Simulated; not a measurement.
Consider vertical energies of changing the electron count of C2H5FGeO, SMILES F[CH]1O[CH2][GeH2]1 (the Python package of the program (0.2.0)).

The script reads `c2h5fgeo.xyz`:
```text
10

F    -0.45310   -0.17670    2.14520
C     0.31690   -0.35240    1.04250
O    -0.20610   -1.40260    0.24390
C    -0.35350   -0.63570   -0.90170
Ge    0.15490    1.06940   -0.26380
H     1.37370   -0.51440    1.34420
H    -1.48440   -0.64740   -1.13740
H     0.23750   -0.98010   -1.75200
H    -1.01690    2.05960    0.09810
H     1.51390    1.52900   -0.81610
```

The script, `ip_c2h5fgeo.py`:
```python
"""Vertical ionisation energy of C2H5FGeO."""

from dataclasses import dataclass

import dft as az


@dataclass
class Settings:
    basis: str = "def2-TZVP"
    xc: str = "cam_b3lyp"


cfg = Settings()


def energy(molecule, charge=0, unpaired=0):
    calc = (
        molecule.calculation()
        .basis(gaussian=cfg.basis)
        .functional(cfg.xc)
        .scf(lower_state_search="off")
    )
    if charge:
        calc = calc.charge(charge)
    if unpaired:
        calc = calc.spin("collinear", total=unpaired)
    report = calc.run().report
    if report["published_state_doubts"]:
        print("  doubts:", report["published_state_doubts"])
    return report["free_energy_ev"]

geometry = az.Crystal.molecule_from_extxyz("c2h5fgeo.xyz")

# delta-SCF style differences, no relaxation
parent = energy(geometry, 0, 0)
cation = energy(geometry, 1, 1)
print(f"E(N)   = {parent:.5f} eV")
print(f"E(N-1) = {cation:.5f} eV  (1 unpaired)")
print(f"vertical ionisation energy {cation - parent:.3f} eV")
```

What does it cost to change the electron count at this fixed geometry?

At this unrelaxed geometry removing an electron costs 9.46 eV.

The run itself:

```console
$ python ip_c2h5fgeo.py
E(N)   = -63439.00180 eV
E(N-1) = -63429.54357 eV  (1 unpaired)
vertical ionisation energy 9.458 eV
```

These settings explore the input space; basis and method may be short of convergence. The geometry is a force-field or estimated start, not a minimum of this method, and the basis set is short of its limit. All parts are taken at fixed geometry, without zero-point energy. At an unrelaxed start these energies can be a whole eV from those at the minimum, and a small affinity can change sign. Finished in 25 s on 1 thread of Arm Neoverse V1 (shared host), peak memory 0.69 GiB.
